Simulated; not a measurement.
**ThSb (NiAs type): from the first guess to the electronic structure**

Aim: bring ThSb (NiAs type) to zero pressure, then compute its bands, density of states and charges. The cell was built by placing the elements on the sites of a structure type; the runs don't test whether it is the stable form.

Program: an electronic-structure code. Level of theory: DFT PBEsol, scalar-relativistic, plane waves, PAW. These are calculated values, not measurements.

### Step 1. The structure to begin with

The structure is hexagonal, space group P6_3/mmc (No. 194). Conventional cell: a = 5.088 Å, b = 5.088 Å, c = 7.091 Å, α = 90.00°, β = 90.00°, γ = 120.00°. Th (site symmetry -3m) has 6 Sb at 3.43 Å and 2 Th at 3.55 Å as nearest neighbours. Sb (site symmetry -6m2) is surrounded by 6 Th at 3.43 Å.

Structure file:

```
Th Sb
1.0
     5.08793    0.00000    0.00000
    -2.54396    4.40627    0.00000
     0.00000    0.00000    7.09132
Th Sb
2 2
Cartesian
  0.0000 0.0000 0.0000
  0.0000 0.0000 3.5457
  0.0000 2.9375 1.7728
  2.5440 1.4688 5.3185
```

### Step 2. The first run (PBEsol, 4×4×4 mesh)

input.yaml reads:

```yaml
crystal:
  lattice:
    - [5.0879251141, 0.0, 0.0]
    - [-2.5439625571, 4.4062724013, 0.0]
    - [0.0, 0.0, 7.0913219882]
  atoms:
    - { symbol: Th, position: [0.0, 0.0, 0.0] }
    - { symbol: Th, position: [0.0, 0.0, 0.5] }
    - { symbol: Sb, position: [0.3333333333, 0.6666666667, 0.25] }
    - { symbol: Sb, position: [0.6666666667, 0.3333333333, 0.75] }
basis:
  ecutwfc: 420
  ecutrho_ratio: 4
kpoints:
  mp_grid: { grid: [4, 4, 4] }
hamiltonian:
  xc: pbesol
scf:
  occupations: { method: gaussian, width: 0.05 }
output:
  forces: true
  stress: true
  eigenvalues: true
```

The run is started by

```sh
> dft run input.yaml --threads 4 --pin off --max-ram 4096MiB --backend cpu --events-out ev --progress --plain --runs-dir out
```

The program printed (excerpt; [...] marks lines left out):

```text
Warning: RAYON_NUM_THREADS=4 ignored (pool sized by the plan → 4); use --threads N
[...]
Pseudopotentials: kind: paw
Pseudopotential: Th, paw, valence charge 12, recommended cutoff 420 eV (normal), Th.paw
Pseudopotential: Sb, paw, valence charge 15, recommended cutoff 420 eV (normal), Sb.paw
Functional definition: PBEsol
[...]
Crystal: 4 atoms, lattice volume = 158.979 Å³
Basis set: ecut = 420 eV, 3137 PW (Γ), exchange–correlation on 72×72×96 points (8 copies of the dense FFT grid, shifted against one another)
Bands: 33, of which v1, the nominal top of the filled ones, is band 27 counted from 1 (26 counted from 0)
Symmetry: 24 space group operations
[...]
SCF converged after 7 iterations
Free energy (F): -38930.071822 eV
[...]
E sigma→0 (E₀):  -38930.068834 eV
Entropy (-TS):   -0.005977 eV (-1.494 meV/atom)
Fermi energy:    9.556025 eV
[...]
--- Forces (eV/Å), atoms counted from 1 ---
  atom   1  Th    -0.00000000     0.00000000    -0.00000000
  atom   2  Th    -0.00000000     0.00000000     0.00000000
  atom   3  Sb     0.00000000    -0.00000000     0.00000000
  atom   4  Sb    -0.00000000     0.00000000     0.00000000
[...]
--- Stress (GPa, compression-positive) ---
      -11.034734      -0.000000       0.000000
       -0.000000     -11.034734       0.000000
        0.000000       0.000000      -5.641266
  P = ⅓ Tr σ = -9.2369 GPa (-92.369 kbar)
--- Band table (eV; the first three rows and the last of 12) ---
[...]
```

Wall time 2.3 s (4 threads of Arm Neoverse N1, shared host); peak memory 0.51 GiB.

This gives: volume 39.745 Å³/atom, pressure -9.24 GPa, no gap.

### Step 3. Shape and atoms relaxed at this volume (PBEsol, 4×4×4 mesh)

Changes to input.yaml since step 2:

```diff
@@ -23 +23,5 @@
   eigenvalues: true
+relax:
+  f_tol: 0.04
+  max_steps: 40
+  cell: { stress_tol: 0.4, fix: [volume] }
```

The run is started by

```sh
> dft run input.yaml --threads 4 --pin off --max-ram 4096MiB --backend cpu --events-out ev --progress --plain --runs-dir out
```

The program printed:

```text
Warning: RAYON_NUM_THREADS=4 ignored (pool sized by the plan → 4); use --threads N
Engine: dft, aarch64-unknown-linux-gnu
Pseudopotentials: kind: paw
Pseudopotential: Th, paw, valence charge 12, recommended cutoff 420 eV (normal), Th.paw
Pseudopotential: Sb, paw, valence charge 15, recommended cutoff 420 eV (normal), Sb.paw
Functional definition: PBEsol
  exchange = pbesol_x
  correlation = pbesol_c
Crystal: 4 atoms, lattice volume = 158.979 Å³
Basis set: ecut = 420 eV, 3137 PW (Γ), exchange–correlation on 72×72×96 points (8 copies of the dense FFT grid, shifted against one another)
Bands: 33, of which v1, the nominal top of the filled ones, is band 27 counted from 1 (26 counted from 0)
Symmetry: 24 space group operations
Space group: P63/mmc (ITA 194), of the structure as read, at distance tolerance 5.4e-5 Å
k-points: 12 of 64
Non-local potential: Th, projectors of the file, l = 0: 3, l = 1: 2, l = 2: 2, l = 3: 3
Non-local potential: Sb, projectors of the file, l = 0: 2, l = 1: 2, l = 2: 2, l = 3: 2
PAW form: soft (Blöchl's): semilocal exchange-correlation on the pseudo side does not see the compensation charge
PAW frozen core: Th, regenerated for the run's functional, and the local potential with it (the file was generated under x = pbe(κ = 0.804, μ = 0.2195149727645171), c = pbe(β = 0.06672455060314922))
PAW frozen core: Sb, regenerated for the run's functional, and the local potential with it (the file was generated under x = pbe(κ = 0.804, μ = 0.2195149727645171), c = pbe(β = 0.06672455060314922))
PAW one-centre angular grid: Th, 590 points (default); XC on 64 Gauss nodes
PAW one-centre angular grid: Sb, 590 points (default); XC on 64 Gauss nodes
Initial density: superposition of atomic densities (neutral atoms: chi_scale 0, normalization atom), corrected by the library's trained network
Initial wavefunctions: pseudopotential atomic-orbital guess
Functional: x = pbesol(κ = 0.804, μ = 0.12345679012345678), c = pbesol(β = 0.046)
SCF iter   1: F=—  HF=-38930.081511 eV  |F-HF|=—  |Δ(HF+E_count)|=         —  Δρ=3.63e-3  dr2=3.79e-2  ethr=1.77e-3  ⟨swp⟩=6.8  Hψ=1704  notcnv=0
preconditioner: auto → LDOS  [insulator: Δε(μ)=0.123 eV  Ē_g=4.319 eV  σ=0.050 eV  W_gap=0.73  n_scr=34 (ndim 8)  ℏωp=12.5 eV  f_vac=0.013  D(μ)=4.78/eV (n_scr^D=34)  ε∞_Penn≈9.4  β→1.0]
SCF iter   2: F=—  HF=-38930.072232 eV  |F-HF|=—  |Δ(HF+E_count)|=   9.28e-3  Δρ=1.55e-3  dr2=4.65e-3  ethr=7.02e-5  ⟨swp⟩=3.3  Hψ=749  notcnv=0  defer=10
preconditioner: auto → Resta (q_TF=auto, 2.279 Å⁻¹)  ε∞=9.7  [insulator: Δε(μ)=0.098 eV  Ē_g=4.245 eV  σ=0.050 eV  W_gap=0.66  n_scr=34 (ndim 8)  ℏωp=12.5 eV  f_vac=0.008  D(μ)=4.79/eV (n_scr^D=34)  ε∞_Penn≈9.7  β→0.5]
SCF iter   3: F=—  HF=-38930.071934 eV  |F-HF|=—  |Δ(HF+E_count)|=   2.98e-4  Δρ=6.91e-4  dr2=1.11e-3  ethr=8.61e-6  ⟨swp⟩=1.4  Hψ=452  notcnv=0  defer=10
SCF iter   4: F=—  HF=-38930.071814 eV  |F-HF|=—  |Δ(HF+E_count)|=   1.19e-4  Δρ=1.05e-4  dr2=2.62e-5  ethr=2.05e-6  ⟨swp⟩=2.0  Hψ=497  notcnv=0  defer=10
SCF iter   5: F=—  HF=-38930.071821 eV  |F-HF|=—  |Δ(HF+E_count)|=   6.88e-6  Δρ=4.17e-5  dr2=5.79e-6  ethr=4.86e-8  ⟨swp⟩=3.1  Hψ=754  notcnv=0  defer=10
SCF iter   6: F=—  HF=-38930.071823 eV  |F-HF|=—  |Δ(HF+E_count)|=   1.41e-6  Δρ=1.47e-5  dr2=7.49e-7  ethr=1.07e-8  ⟨swp⟩=2.2  Hψ=679  notcnv=0  defer=10
SCF iter   7: F=-38930.071822 eV  HF=-38930.071822 eV  |F-HF|=1.94e-8  |Δ(HF+E_count)|=   1.06e-7  Δρ=3.55e-6  dr2=1.98e-8  ethr=1.85e-10  ⟨swp⟩=13.2  Hψ=1981  notcnv=0
SCF 1 converged in 7 iterations: F = -38930.071822 eV  dr2 = 1.98e-8
relax step   1: F+E_penalty+E_count = -38930.07182248 eV  Δ(F+E_penalty+E_count) = +0.000e0 eV  max|allowed force component| = 1.850e-17 eV/Å  Δτ_max = 0.0000 Å  P = -9.237 GPa  Ω = 158.979 Å³  fix = [volume]  reactions: volume -9.237 GPa  (7 SCF iters, dr2 threshold 1.00e-7 eV, accepted)
[... 12 lines left out ...]
relax step   2: F+E_penalty+E_count = -38930.26122476 eV  Δ(F+E_penalty+E_count) = -1.894e-1 eV  max|allowed force component| = 3.354e-17 eV/Å  Δτ_max = 0.0000 Å  P = -9.677 GPa  Ω = 158.979 Å³  energy of the carried Pulay correction = +2.268e-5 eV  fix = [volume]  reactions: volume -9.677 GPa  (6 SCF iters, dr2 threshold 4.00e-7 eV, accepted)
[... 10 lines left out ...]
relax step   3: F+E_penalty+E_count = -38930.32933968 eV  Δ(F+E_penalty+E_count) = -6.811e-2 eV  max|allowed force component| = 5.782e-17 eV/Å  Δτ_max = 0.0000 Å  P = -10.339 GPa  Ω = 158.979 Å³  energy of the carried Pulay correction = +4.651e-5 eV  fix = [volume]  reactions: volume -10.339 GPa  (6 SCF iters, dr2 threshold 4.00e-7 eV, accepted)
[... 9 lines left out ...]
relax step   4: F+E_penalty+E_count = -38930.33144046 eV  Δ(F+E_penalty+E_count) = -2.101e-3 eV  max|allowed force component| = 2.544e-17 eV/Å  Δτ_max = 0.0000 Å  P = -10.303 GPa  Ω = 158.979 Å³  fix = [volume]  reactions: volume -10.303 GPa  stress off target by 4.39e-2 GPa on what of the cell is left free  SCF on the basis re-selected at this cell (its energy is not comparable with the rows above)  (4 SCF iters)
basis re-selected at this cell: Δ(F+E_penalty+E_count) = -2.101e-3 eV, ΔP = +0.036 GPa vs the last step (what re-selecting the basis moved, of the pressure what is left beyond the Pulay correction that the steps carried, after the strain that the cell walked since its last selection, with what the two solves' SCF thresholds leave and, on support functions, any second-order correction that the steps lacked; it is no measure of the basis error at this ecutwfc). The dense FFT grid was sized anew with the basis: this SCF ran on 36×36×54 points, the steps before it on 36×36×48, so part of this shift can come from that change (see relax.cell in the input reference). This SCF's stress stands 4.39e-2 GPa from its target on what of the cell is left free (relax.cell.stress_tol is 4.00e-1 GPa) and its largest allowed force component is 2.54e-17 eV/Å (relax.f_tol is 4.00e-2 eV/Å): within both
SCF converged after 4 iterations
Free energy (F): -38930.331440 eV
Harris-Foulkes:  -38930.331440 eV  (|F-HF|=1.75e-10)
Internal energy: -38930.327867 eV  (E = F + TS)
E sigma→0 (E₀):  -38930.329654 eV
Entropy (-TS):   -0.003573 eV (-0.893 meV/atom)
Fermi energy:    9.616475 eV
--- Per-component energies (eV) ---
  E_band       = -499.923715
  E_kinetic    = 850.560428
  E_local      = -4556.157316  (includes V_loc(G=0)·N_el)
  E_nonlocal   = 1048.131848
  E_hartree    = 1892.900401
  E_xc         = -1039.801421
  E_vxc        = -539.635323  (∫ρ·V_xc dr)
  E_paw        = -32749.449794  (= ΣΔE_a)
  E_vpaw       = -1088.624974  (= ΣTr[D̂ρ^β])
  E_aug_tail   = -0.000005  (compensation charges beyond the density's cutoff)
  E_ewald      = -4377.450379
  E_core_change = 0.938371  (= ΣΔE_core)
  E_smearing   = -0.003573  (= −TS)
  E_closure    = -0.000000  (closes the sum)
  Σ components = -38930.331440   (vs F -38930.331440, Δ=0.00e0)
--- Forces (eV/Å), atoms counted from 1 ---
  atom   1  Th    -0.00000000     0.00000000    -0.00000000
  atom   2  Th    -0.00000000     0.00000000     0.00000000
  atom   3  Sb    -0.00000000    -0.00000000     0.00000000
  atom   4  Sb     0.00000000     0.00000000     0.00000000
  max |Σ_I F_I| component: 9.25e-18 eV/Å
--- Stress (GPa, compression-positive) ---
      -10.324746      -0.000000       0.000000
       -0.000000     -10.324746       0.000000
        0.000000       0.000000     -10.258851
  P = ⅓ Tr σ = -10.3028 GPa (-103.028 kbar)
--- Band table (eV; the first three rows and the last of 12) ---
  k-point 0: bands = ["-31.1677", "-31.1444", "-18.8258", "-18.8258", "-18.8255", "-18.8255", "-18.8137", "-18.8137", "-18.8129", "-18.8129", "-18.8080", "-18.8078", "-9.1081", "-8.9247", "-8.9247", "-8.8575", "-8.8575", "-8.4984", "-0.0122", "1.0898", "5.4626", "7.0795", "7.0795", "8.5128", "8.5796", "8.5796", "8.6176", "9.7928", "9.7928", "10.0815", "10.0815", "10.1923", "10.4469"]
[... 3 lines left out ...]
--- Relaxed structure (3 steps of the walk, 3 accepted, 1 SCFs on fresh bases) ---
  F+E_penalty+E_count = -38930.33144046 eV   max|allowed force component| = 2.544e-17 eV/Å   (the final SCF, on the basis selected at the relaxed cell)
  cell:  # Å, volume = 158.9788 Å³
    - [4.849031525942211, 2.751201457294024e-11, 0.0]
    - [-2.424515762994932, 4.1993844852038205, 0.0]
    - [0.0, 0.0, 7.807259434452212]
  atoms:
    - { symbol: Th, position: [-1.2364784445402785e-34, 9.788955861386895e-36, 0.0] }
    - { symbol: Th, position: [-4.846026827084231e-35, 8.445820056482865e-35, 0.5000000000000001] }
    - { symbol: Sb, position: [0.3333333333333333, 0.6666666666666666, 0.25000000000000006] }
    - { symbol: Sb, position: [0.6666666666666667, 0.3333333333333333, 0.7500000000000001] }
```

Run time: 9.4 s. Hardware: 4 threads of Arm Neoverse N1, shared host; peak memory 0.53 GiB.

How the relaxation went:

```csv
step,energy from step 1 (meV/atom),largest force component (eV/Å),pressure (GPa),volume (Å³/atom)
1,0.0,0.000,-9.24,39.745
2,-47.4,0.000,-9.68,39.745
3,-64.4,0.000,-10.34,39.745
4,-64.9,0.000,-10.30,39.745
```

Step 1 is the start. Step 4 repeats the geometry before it on a plane-wave basis chosen anew for the final cell, which shifts the energy by -0.5 meV/atom. The run keeps the 24 symmetry operations that it found, so it can't reach a distortion that breaks them.

In short: volume 39.745 Å³/atom, pressure -10.30 GPa, metallic.

### Step 4. Stepping to 37.757 Å³/atom, shape and atoms relaxed (PBEsol, 4×4×4 mesh)

Changes to input.yaml since step 3:

```diff
@@ -2,5 +2,5 @@
   lattice:
-    - [5.0879251141, 0.0, 0.0]
-    - [-2.5439625571, 4.4062724013, 0.0]
-    - [0.0, 0.0, 7.0913219882]
+    - [4.7668286705, 0.0, 0.0]
+    - [-2.3834143353, 4.1281947241, 0.0]
+    - [0.0, 0.0, 7.6749074349]
   atoms:
```

The run is started by

```sh
> dft run input.yaml --threads 4 --pin off --max-ram 4096MiB --backend cpu --events-out ev --progress --plain --runs-dir out
```

The program printed:

```text
Warning: RAYON_NUM_THREADS=4 ignored (pool sized by the plan → 4); use --threads N
Engine: dft, aarch64-unknown-linux-gnu
Pseudopotentials: kind: paw
Pseudopotential: Th, paw, valence charge 12, recommended cutoff 420 eV (normal), Th.paw
Pseudopotential: Sb, paw, valence charge 15, recommended cutoff 420 eV (normal), Sb.paw
Functional definition: PBEsol
  exchange = pbesol_x
  correlation = pbesol_c
Crystal: 4 atoms, lattice volume = 151.030 Å³
Basis set: ecut = 420 eV, 2899 PW (Γ), exchange–correlation on 64×64×108 points (8 copies of the dense FFT grid, shifted against one another)
Bands: 33, of which v1, the nominal top of the filled ones, is band 27 counted from 1 (26 counted from 0)
Symmetry: 24 space group operations
Space group: P63/mmc (ITA 194), of the structure as read, at distance tolerance 5.3e-5 Å
k-points: 12 of 64
Non-local potential: Th, projectors of the file, l = 0: 3, l = 1: 2, l = 2: 2, l = 3: 3
Non-local potential: Sb, projectors of the file, l = 0: 2, l = 1: 2, l = 2: 2, l = 3: 2
PAW form: soft (Blöchl's): semilocal exchange-correlation on the pseudo side does not see the compensation charge
PAW frozen core: Th, regenerated for the run's functional, and the local potential with it (the file was generated under x = pbe(κ = 0.804, μ = 0.2195149727645171), c = pbe(β = 0.06672455060314922))
PAW frozen core: Sb, regenerated for the run's functional, and the local potential with it (the file was generated under x = pbe(κ = 0.804, μ = 0.2195149727645171), c = pbe(β = 0.06672455060314922))
PAW one-centre angular grid: Th, 590 points (default); XC on 64 Gauss nodes
PAW one-centre angular grid: Sb, 590 points (default); XC on 64 Gauss nodes
Initial density: superposition of atomic densities (neutral atoms: chi_scale 0, normalization atom), corrected by the library's trained network
Initial wavefunctions: pseudopotential atomic-orbital guess
Functional: x = pbesol(κ = 0.804, μ = 0.12345679012345678), c = pbesol(β = 0.046)
SCF iter   1: F=—  HF=-38930.807240 eV  |F-HF|=—  |Δ(HF+E_count)|=         —  Δρ=2.49e-3  dr2=1.20e-2  ethr=1.77e-3  ⟨swp⟩=6.7  Hψ=1662  notcnv=0
preconditioner: auto → Resta (q_TF=auto, 2.299 Å⁻¹)  ε∞=9.4  [insulator: Δε(μ)=0.125 eV  Ē_g=4.435 eV  σ=0.050 eV  W_gap=0.83  n_scr=34 (ndim 8)  ℏωp=12.8 eV  f_vac=0.000  D(μ)=2.76/eV (n_scr^D=22)  ε∞_Penn≈9.4]
SCF iter   2: F=—  HF=-38930.803238 eV  |F-HF|=—  |Δ(HF+E_count)|=   4.00e-3  Δρ=1.53e-3  dr2=4.46e-3  ethr=2.22e-5  ⟨swp⟩=2.7  Hψ=855  notcnv=0  defer=3
SCF iter   3: F=—  HF=-38930.802610 eV  |F-HF|=—  |Δ(HF+E_count)|=   6.27e-4  Δρ=5.08e-4  dr2=2.61e-4  ethr=8.26e-6  ⟨swp⟩=2.1  Hψ=721  notcnv=0  defer=3
SCF iter   4: F=—  HF=-38930.802480 eV  |F-HF|=—  |Δ(HF+E_count)|=   1.30e-4  Δρ=1.23e-4  dr2=3.49e-5  ethr=4.84e-7  ⟨swp⟩=2.0  Hψ=691  notcnv=0  defer=3
SCF iter   5: F=—  HF=-38930.802485 eV  |F-HF|=—  |Δ(HF+E_count)|=   4.44e-6  Δρ=3.98e-5  dr2=3.32e-6  ethr=6.47e-8  ⟨swp⟩=2.0  Hψ=462  notcnv=0  defer=4
SCF iter   6: F=—  HF=-38930.802485 eV  |F-HF|=—  |Δ(HF+E_count)|=   3.64e-8  Δρ=1.11e-5  dr2=2.40e-7  ethr=6.15e-9  ⟨swp⟩=2.0  Hψ=685  notcnv=0  defer=4
SCF iter   7: F=-38930.802485 eV  HF=-38930.802485 eV  |F-HF|=3.87e-8  |Δ(HF+E_count)|=   1.38e-8  Δρ=5.78e-6  dr2=4.89e-8  ethr=1.85e-10  ⟨swp⟩=13.3  Hψ=2006  notcnv=0
SCF 1 converged in 7 iterations: F = -38930.802485 eV  dr2 = 4.89e-8
relax step   1: F+E_penalty+E_count = -38930.80248478 eV  Δ(F+E_penalty+E_count) = +0.000e0 eV  max|allowed force component| = 4.973e-17 eV/Å  Δτ_max = 0.0000 Å  P = -8.585 GPa  Ω = 151.030 Å³  fix = [volume]  reactions: volume -8.585 GPa  (7 SCF iters, dr2 threshold 1.00e-7 eV, accepted)
[... 11 lines left out ...]
relax step   2: F+E_penalty+E_count = -38930.80709791 eV  Δ(F+E_penalty+E_count) = -4.613e-3 eV  max|allowed force component| = 3.238e-17 eV/Å  Δτ_max = 0.0000 Å  P = -8.741 GPa  Ω = 151.030 Å³  energy of the carried Pulay correction = -5.647e-7 eV  fix = [volume]  reactions: volume -8.741 GPa  (5 SCF iters, dr2 threshold 4.00e-7 eV, accepted)
[... 8 lines left out ...]
relax step   3: F+E_penalty+E_count = -38930.80711601 eV  Δ(F+E_penalty+E_count) = -1.811e-5 eV  max|allowed force component| = 3.469e-17 eV/Å  Δτ_max = 0.0000 Å  P = -8.741 GPa  Ω = 151.030 Å³  fix = [volume]  reactions: volume -8.741 GPa  stress off target by 6.41e-2 GPa on what of the cell is left free  SCF on the basis re-selected at this cell (its energy is not comparable with the rows above)  (3 SCF iters)
basis re-selected at this cell: Δ(F+E_penalty+E_count) = -1.811e-5 eV, ΔP = -0.000 GPa vs the last step (what re-selecting the basis moved, of the pressure what is left beyond the Pulay correction that the steps carried, after the strain that the cell walked since its last selection, with what the two solves' SCF thresholds leave and, on support functions, any second-order correction that the steps lacked; it is no measure of the basis error at this ecutwfc). This SCF's stress stands 6.41e-2 GPa from its target on what of the cell is left free (relax.cell.stress_tol is 4.00e-1 GPa) and its largest allowed force component is 3.47e-17 eV/Å (relax.f_tol is 4.00e-2 eV/Å): within both
SCF converged after 3 iterations
Free energy (F): -38930.807116 eV
Harris-Foulkes:  -38930.807116 eV  (|F-HF|=3.35e-10)
Internal energy: -38930.803626 eV  (E = F + TS)
E sigma→0 (E₀):  -38930.805371 eV
Entropy (-TS):   -0.003490 eV (-0.873 meV/atom)
Fermi energy:    10.236168 eV
--- Per-component energies (eV) ---
  E_band       = -464.247153
  E_kinetic    = 854.036658
  E_local      = -4440.956691  (includes V_loc(G=0)·N_el)
  E_nonlocal   = 1048.266201
  E_hartree    = 1852.636385
  E_xc         = -1041.657300
  E_vxc        = -542.075915  (∫ρ·V_xc dr)
  E_paw        = -32749.545160  (= ΣΔE_a)
  E_vpaw       = -1088.790373  (= ΣTr[D̂ρ^β])
  E_aug_tail   = -0.000005  (compensation charges beyond the density's cutoff)
  E_ewald      = -4454.522086
  E_core_change = 0.938371  (= ΣΔE_core)
  E_smearing   = -0.003490  (= −TS)
  E_closure    = 0.000000  (closes the sum)
  Σ components = -38930.807116   (vs F -38930.807116, Δ=0.00e0)
--- Forces (eV/Å), atoms counted from 1 ---
  atom   1  Th    -0.00000000    -0.00000000    -0.00000000
  atom   2  Th    -0.00000000    -0.00000000     0.00000000
  atom   3  Sb    -0.00000000    -0.00000000     0.00000000
  atom   4  Sb     0.00000000     0.00000000     0.00000000
  max |Σ_I F_I| component: 1.39e-17 eV/Å
--- Stress (GPa, compression-positive) ---
       -8.773083       0.000000       0.000000
        0.000000      -8.773083       0.000000
        0.000000       0.000000      -8.676874
  P = ⅓ Tr σ = -8.7410 GPa (-87.410 kbar)
--- Band table (eV; the first three rows and the last of 12) ---
  k-point 0: bands = ["-30.3799", "-30.3542", "-18.1770", "-18.1770", "-18.1768", "-18.1768", "-18.1618", "-18.1618", "-18.1609", "-18.1609", "-18.1565", "-18.1562", "-8.4024", "-8.1516", "-8.1516", "-8.0779", "-8.0779", "-7.7353", "0.4776", "1.7165", "5.9322", "7.6728", "7.6728", "9.1058", "9.2178", "9.2282", "9.2282", "10.4742", "10.4742", "10.7289", "10.7289", "10.8764", "11.1938"]
[... 3 lines left out ...]
--- Relaxed structure (2 steps of the walk, 2 accepted, 1 SCFs on fresh bases) ---
  F+E_penalty+E_count = -38930.80711601 eV   max|allowed force component| = 3.469e-17 eV/Å   (the final SCF, on the basis selected at the relaxed cell)
  cell:  # Å, volume = 151.0299 Å³
    - [4.740356686920186, 2.8707352521630725e-11, 0.0]
    - [-2.3701783434849535, 4.105269313857964, 0.0]
    - [0.0, 0.0, 7.760866077604931]
  atoms:
    - { symbol: Th, position: [2.1076930653333576e-34, -4.373726154263339e-36, 4.705097327044333e-36] }
    - { symbol: Th, position: [2.2651098107243232e-34, 1.7008935037041903e-35, 0.4999999999999999] }
    - { symbol: Sb, position: [0.3333333333333332, 0.6666666666666664, 0.24999999999999994] }
    - { symbol: Sb, position: [0.6666666666666665, 0.3333333333333332, 0.7499999999999999] }
```

Wall time 6.6 s (4 threads of Arm Neoverse N1, shared host); peak memory 0.52 GiB.

Step by step:

```csv
step,energy from step 1 (meV/atom),largest force component (eV/Å),pressure (GPa),volume (Å³/atom)
1,0.0,0.000,-8.59,37.757
2,-1.2,0.000,-8.74,37.757
3,-1.2,0.000,-8.74,37.757
```

Step 1 is the start. Step 3 repeats the geometry before it on a plane-wave basis chosen anew for the final cell, which leaves the energy as it was. The run keeps the 24 symmetry operations that it found, so it can't reach a distortion that breaks them.

This gives: volume 37.757 Å³/atom, pressure -8.74 GPa, metallic.

(Continued in part 2 of 3.)
